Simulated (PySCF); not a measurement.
# TcH₃: quintet, from a trigonal planar start

Aim: relax TcH₃ as a quintet from a hand-made trigonal planar geometry, check by its vibrations whether the end is a minimum, and collect its spectrum and constants.

Program: PySCF 2.14.0. Level of theory: PBE0, basis Tc def2-TZVP with ECP28, H def2-TZVP, scalar-relativistic core potentials, no spin–orbit coupling, density fitting. These are calculated values, not measurements.

**1. Starting geometry**

4 atoms, charge 0, spin multiplicity 5.

Bond lengths: Tc1–H2 1.600 Å, Tc1–H3 1.600 Å, Tc1–H4 1.600 Å. Angles: H2–Tc1–H3 120.0°, H2–Tc1–H4 120.0°, H3–Tc1–H4 120.0°.

```xyz
4
charge 0 multiplicity 5
Tc    0.0000    0.0000    0.0000
H     1.6000    0.0000    0.0000
H    -0.8000    1.3856    0.0000
H    -0.8000   -1.3856    0.0000
```

**2. Trigonal planar start, quintet: relaxation**

One driver script runs all steps and calls PySCF; scf.py shows how it sets up the SCF of each step. The optimiser is the driver's own. Before each start the driver seeks the lowest SCF state from one or more starting densities and follows internal instabilities, so scf.py alone need not reach the same state.

The program finds D3h symmetry in the start, which this walk keeps. The walk stops when the largest gradient is under 0.0003 Eh/bohr and the energy has settled too.

Input file scf.py:

```python
from pyscf import gto, scf, dft
mol = gto.M(atom='''
Tc    -0.000000     0.000000     0.000000
H      1.599977     0.000020    -0.000000
H     -0.800006     1.385610     0.000000
H     -0.799971    -1.385630    -0.000000''',
    basis={'Tc': 'def2-TZVP', 'H': 'def2-TZVP'},
    ecp={'Tc': 'def2-TZVP'},
    charge=0, spin=4)
mf = dft.UKS(mol, xc='PBE0')
mf.grids.atom_grid = (50, 194)
aux = {'Tc': 'def2-universal-JKFIT', 'H': 'def2-universal-JKFIT'}
mf = mf.density_fit(auxbasis=aux)
mf.kernel()
```

The runs that follow: Relaxing without the symmetry constraint; Is it a minimum? Harmonic modes.

Before running it: what results should come out? Wanted: minimum; geometry; wavenumbers; dipole moment; highest occupied, lowest empty level; polar-tensor charge of Tc1; zero-point energy; atomisation energy; ⟨S²⟩.

**Answer**, as computed:

| quantity | value |
| --- | --- |
| minimum | quintet, C2v |
| geometry | H–H 0.902 Å, Tc–H 1.717 Å, Tc–H 1.801 Å (×2); H–H–Tc 75.5° (×2), H–Tc–H 29.0°, H–Tc–H 165.5° (×2) |
| wavenumbers (cm⁻¹) | 164 (b1), 610 (b2), 931 (a1), 1671 (b2), 1792 (a1), 2452 (a1) |
| dipole moment | 2.28 D |
| highest occupied, lowest empty level (either spin) | -5.93, -2.19 eV |
| polar-tensor charge of Tc1 | +0.35 e |
| zero-point energy | 45.6 kJ/mol |
| entropy at 298.15 K | 250.3 J/(mol K) |
| atomisation energy (no zero-point energy) | 760 kJ/mol |
| ⟨S²⟩ | 6.033 |

What this shows: From D3h at the start the molecule goes to a C2v minimum. The strongest infrared band lies at 2452 cm⁻¹ (a1). Most of the spin sits on Tc1 (Mulliken spin 4.24, against 4 for the whole molecule). Other starts or spin states, not run here, may lie lower. One determinant may miss the lowest occupation of an open d or f shell.

Cost: one of the runs behind this, made with PySCF (4 atoms in its input), needed 13 s on 4 threads (processor not recorded).
